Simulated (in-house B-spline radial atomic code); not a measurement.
**Sr³³⁺: excited configurations in jj coupling**

Wanted: excitation energies of Sr³³⁺ as differences of total energies (ΔSCF).

Method: Dirac-Hartree-Fock, average of configuration, Fermi nucleus, basis-set limit. Code: in-house B-spline radial atomic code version 1.

## 1. Starting point

```
element       : strontium (Z = 38)
charge        : +33
electrons     : 5
configuration : 1s2 2s2 2p-1
Hamiltonian   : Dirac-Coulomb
nucleus       : Fermi, rms radius 4.224 fm
```

In configurations, a minus sign after the shell means j = l − 1/2 and a plus sign j = l + 1/2; the count of electrons follows.

Settings of the run:

```ini
Z = 38
electrons = 5.0
configuration = 1s2 2s2 2p-1
hamiltonian = dirac
method = hf
spin_polarised = False
nucleus = fermi
rms_radius = 4.224
mass_number = 88
atomic_mass = 87.905612253
speed_of_light = 137.035999084
```

The reference is known from an earlier run: -1937.939216 hartree in all. Up to eight levels, counted from the top:

```csv
orbital,occupation,energy (eV),<r> (bohr)
1s1/2,2,-18734.1,0.03892
2s1/2,2,-4313.69,0.1614
2p1/2,1,-4241.07,0.1358
```

## 2. Run with 1s2 2s1 2p-1 3p-1

The settings differ from step 1 so:

```diff
@@ -2,3 +2,3 @@
 electrons = 5.0
-configuration = 1s2 2s2 2p-1
+configuration = 1s2 2s1 2p-1 3p-1
 hamiltonian = dirac
```

Results of the run (chosen fields of its result record, rounded):

```text
{
  "status": "converged",
  "iterations": 14,
  "energy [hartree]": {"total": -1846.74025509, "kinetic": 1923.57361511, "nuclear": -3846.60828646, "coulomb": 102.651466424, "exact_exchange": -26.3570501601},
  "breit [hartree]": {"gaunt": 1.008812, "retardation": -0.04031699, "frequency_dependence": 6.363738e-05},
  "qed [hartree]": {"self_energy": 1.185006, "uehling": -0.1291017, "wichmann_kroll": 0.001616126},
  "recoil [hartree]": 0.01062896,
  "total_with_corrections [hartree]": -1844.70354675,
  "orbitals [hartree, bohr; first row names the columns]": [
    ["name", "occ", "eps", "<r>"],
    ["1s1/2", 2.0, -691.97917, 0.038923],
    ["2s1/2", 1.0, -160.91203, 0.1605],
    ["2p1/2", 1.0, -149.73871, 0.12684],
    ["3p1/2", 1.0, -75.836756, 0.35788]
  ],
  "sum_r [bohr^k]": {"-1": 101.2273, "1": 0.7230588, "2": 0.197478},
  "energy_minus_base [hartree]": 91.1989607,
  "energy_minus_base_with_corrections [hartree]": 91.0930617
}
```

It took 0.24 s on 1 thread, shared host.

energy_minus_base is the energy less that of the reference run.

## 3. Run with 1s2 2s1 2p+1 3s1

The settings differ from step 2 so:

```diff
@@ -2,3 +2,3 @@
 electrons = 5.0
-configuration = 1s2 2s1 2p-1 3p-1
+configuration = 1s2 2s1 2p+1 3s1
 hamiltonian = dirac
```

Result record:

```text
{
  "status": "converged",
  "iterations": 13,
  "energy [hartree]": {"total": -1844.86953538, "kinetic": 1915.57451036, "nuclear": -3835.13109307, "coulomb": 101.103549934, "exact_exchange": -26.4165026117},
  "breit [hartree]": {"gaunt": 0.9162275, "retardation": -0.0360314, "frequency_dependence": -0.00219398},
  "qed [hartree]": {"self_energy": 1.212163, "uehling": -0.1310347, "wichmann_kroll": 0.001639969},
  "recoil [hartree]": 0.01086971,
  "total_with_corrections [hartree]": -1842.8978954,
  "orbitals [hartree, bohr; first row names the columns]": [
    ["name", "occ", "eps", "<r>"],
    ["1s1/2", 2.0, -692.57741, 0.038916],
    ["2s1/2", 1.0, -152.61825, 0.15126],
    ["2p3/2", 1.0, -155.21187, 0.1383],
    ["3s1/2", 1.0, -77.197542, 0.38192]
  ],
  "sum_r [bohr^k]": {"-1": 100.9253, "1": 0.749319, "2": 0.2152896},
  "energy_minus_base [hartree]": 93.0696804,
  "energy_minus_base_with_corrections [hartree]": 92.8987131
}
```

It took 0.28 s on 1 thread, shared host.

## 4. Run with 1s2 2s1 2p+1 4s1

The settings differ from step 3 so:

```diff
@@ -2,3 +2,3 @@
 electrons = 5.0
-configuration = 1s2 2s1 2p+1 3s1
+configuration = 1s2 2s1 2p+1 4s1
 hamiltonian = dirac
```

Result record:

```text
{
  "status": "converged",
  "iterations": 12,
  "energy [hartree]": {"total": -1814.28593312, "kinetic": 1883.52386287, "nuclear": -3767.2711588, "coulomb": 95.7232973474, "exact_exchange": -26.2619345457},
  "breit [hartree]": {"gaunt": 0.9032294, "retardation": -0.03427749, "frequency_dependence": -0.002249964},
  "qed [hartree]": {"self_energy": 1.20058, "uehling": -0.1298601, "wichmann_kroll": 0.001625354},
  "recoil [hartree]": 0.01068275,
  "total_with_corrections [hartree]": -1812.3362028,
  "orbitals [hartree, bohr; first row names the columns]": [
    ["name", "occ", "eps", "<r>"],
    ["1s1/2", 2.0, -694.05881, 0.038911],
    ["2s1/2", 1.0, -160.73942, 0.16202],
    ["2p3/2", 1.0, -156.44202, 0.13814],
    ["4s1/2", 1.0, -39.525517, 0.67162]
  ],
  "sum_r [bohr^k]": {"-1": 99.13948, "1": 1.049613, "2": 0.5676361},
  "energy_minus_base [hartree]": 123.653283,
  "energy_minus_base_with_corrections [hartree]": 123.460406
}
```

Run time: 0.27 s. Hardware: 1 thread, shared host.

## 5. 1s2 2s2 4f+1

The settings differ from step 4 so:

```diff
@@ -2,3 +2,3 @@
 electrons = 5.0
-configuration = 1s2 2s1 2p+1 4s1
+configuration = 1s2 2s2 4f+1
 hamiltonian = dirac
```

Result record:

```text
{
  "status": "converged",
  "iterations": 7,
  "energy [hartree]": {"total": -1818.30149049, "kinetic": 1893.27929414, "nuclear": -3779.98686706, "coulomb": 99.9230948312, "exact_exchange": -31.5170124068},
  "breit [hartree]": {"gaunt": 0.8926087, "retardation": -0.01738856, "frequency_dependence": 0.0005883716},
  "qed [hartree]": {"self_energy": 1.260887, "uehling": -0.1364441, "wichmann_kroll": 0.001707157},
  "recoil [hartree]": 0.01134721,
  "total_with_corrections [hartree]": -1816.28818442,
  "orbitals [hartree, bohr; first row names the columns]": [
    ["name", "occ", "eps", "<r>"],
    ["1s1/2", 2.0, -694.99205, 0.038869],
    ["2s1/2", 2.0, -161.8599, 0.16008],
    ["4f7/2", 1.0, -36.191517, 0.52755]
  ],
  "sum_r [bohr^k]": {"-1": 99.47414, "1": 0.9254442, "2": 0.3735043},
  "energy_minus_base [hartree]": 119.637725,
  "energy_minus_base_with_corrections [hartree]": 119.508424
}
```

Run time: 0.14 s. Hardware: 1 thread, shared host.

## 6. 1s2 2s1 2p+1 5p-1

The settings differ from step 5 so:

```diff
@@ -2,3 +2,3 @@
 electrons = 5.0
-configuration = 1s2 2s2 4f+1
+configuration = 1s2 2s1 2p+1 5p-1
 hamiltonian = dirac
```

Result record:

```text
{
  "status": "converged",
  "iterations": 7,
  "energy [hartree]": {"total": -1800.15086682, "kinetic": 1868.80563476, "nuclear": -3736.03266954, "coulomb": 93.2601237287, "exact_exchange": -26.1839557747},
  "breit [hartree]": {"gaunt": 0.9031483, "retardation": -0.03442006, "frequency_dependence": -0.002271308},
  "qed [hartree]": {"self_energy": 1.192166, "uehling": -0.1290288, "wichmann_kroll": 0.001615035},
  "recoil [hartree]": 0.01055893,
  "total_with_corrections [hartree]": -1798.20909828,
  "orbitals [hartree, bohr; first row names the columns]": [
    ["name", "occ", "eps", "<r>"],
    ["1s1/2", 2.0, -694.70118, 0.03891],
    ["2s1/2", 1.0, -162.92449, 0.16015],
    ["2p3/2", 1.0, -157.01943, 0.13811],
    ["5p1/2", 1.0, -23.728404, 1.0449]
  ],
  "sum_r [bohr^k]": {"-1": 98.31741, "1": 1.421008, "2": 1.287166},
  "energy_minus_base [hartree]": 137.788349,
  "energy_minus_base_with_corrections [hartree]": 137.58751
}
```

It took 0.23 s on 1 thread, shared host.

Radial density 4πr²n(r) and radial functions P(r) = rR(r):

```csv
r (bohr),4πr²n,2s1/2,2p3/2,5p1/2
0.00286,3.633,0.4519,0.0136,0.0062
0.00417,6.788,0.6159,0.0281,0.0112
0.00608,12.12,0.8183,0.0572,0.0207
0.00886,20.22,1.0453,0.1144,0.0385
0.0129,30.61,1.2560,0.2232,0.0708
0.0188,40.32,1.3646,0.4215,0.1273
0.0274,43.37,1.2261,0.7575,0.2185
0.0399,35.33,0.6693,1.2665,0.3454
0.0582,21.39,-0.3909,1.9141,0.4747
0.0848,14.25,-1.7059,2.4891,0.4974
0.124,14.14,-2.5933,2.6050,0.2346
0.180,9.658,-2.3510,1.9945,-0.3291
0.262,2.902,-1.2345,0.9682,-0.6581
0.382,0.1621,-0.3132,0.2404,0.0685
0.557,0.7201,-0.0286,0.0225,0.8478
0.811,0.1401,-0.0006,0.0005,-0.3735
1.18,1.487,0.0000,0.0000,-1.2194
1.72,0.1230,0.0000,0.0000,-0.3506
2.51,0.0001859,0.0000,0.0000,-0.0136
3.66,1.342e-09,0.0000,0.0000,0.0000
```

On the record's full grid the radial density has clear maxima near r = 0.027, 0.56, 1.2 bohr.

## 7. Configuration 1s2 2s2 2p+1

The settings differ from step 6 so:

```diff
@@ -2,3 +2,3 @@
 electrons = 5.0
-configuration = 1s2 2s1 2p+1 5p-1
+configuration = 1s2 2s2 2p+1
 hamiltonian = dirac
```

Result record:

```text
{
  "status": "converged",
  "iterations": 7,
  "energy [hartree]": {"total": -1934.98999997, "kinetic": 2010.86499672, "nuclear": -4033.30234499, "coulomb": 120.526747421, "exact_exchange": -33.0793991225},
  "breit [hartree]": {"gaunt": 0.9844951, "retardation": -0.04082278, "frequency_dependence": -0.001952012},
  "qed [hartree]": {"self_energy": 1.261853, "uehling": -0.1360575, "wichmann_kroll": 0.001702536},
  "recoil [hartree]": 0.01144785,
  "total_with_corrections [hartree]": -1932.90933339,
  "orbitals [hartree, bohr; first row names the columns]": [
    ["name", "occ", "eps", "<r>"],
    ["1s1/2", 2.0, -688.72888, 0.038912],
    ["2s1/2", 2.0, -158.58971, 0.16136],
    ["2p3/2", 1.0, -152.90547, 0.13932]
  ],
  "sum_r [bohr^k]": {"-1": 106.1403, "1": 0.5398652, "2": 0.0885126},
  "energy_minus_base [hartree]": 2.9492158,
  "energy_minus_base_with_corrections [hartree]": 2.88727509
}
```

Wall time 0.1 s (1 thread, shared host).

## 8. Energies above the reference

| net move | configuration | energy above the reference (eV) | with Breit, QED, recoil (eV) | largest <r> (bohr) |
| --- | --- | --- | --- | --- |
| 2p1/2 → 2p3/2 | 1s2 2s2 2p+1 | 80.252 | 78.567 | 0.161 |
| 2s → 3p1/2 | 1s2 2s1 2p-1 3p-1 | 2481.65 | 2478.77 | 0.358 |
| 2p1/2, 2s → 2p3/2, 3s | 1s2 2s1 2p+1 3s1 | 2532.56 | 2527.90 | 0.382 |
| 2p1/2 → 4f7/2 | 1s2 2s2 4f+1 | 3255.51 | 3251.99 | 0.528 |
| 2p1/2, 2s → 2p3/2, 4s | 1s2 2s1 2p+1 4s1 | 3364.78 | 3359.53 | 0.672 |
| 2p1/2, 2s → 2p3/2, 5p1/2 | 1s2 2s1 2p+1 5p-1 | 3749.41 | 3743.95 | 1.04 |

**Reading.** The energies run from 80.252 eV (2p1/2 → 2p3/2) to 3749.41 eV (2p1/2, 2s → 2p3/2, 5p1/2). Two partly filled shells share a symmetry and can mix in the average, which may lower the energy, for: 2s → 3p1/2; 2p1/2, 2s → 2p3/2, 3s; 2p1/2, 2s → 2p3/2, 4s. These are averages over configurations, without correlation, not spectroscopic levels.
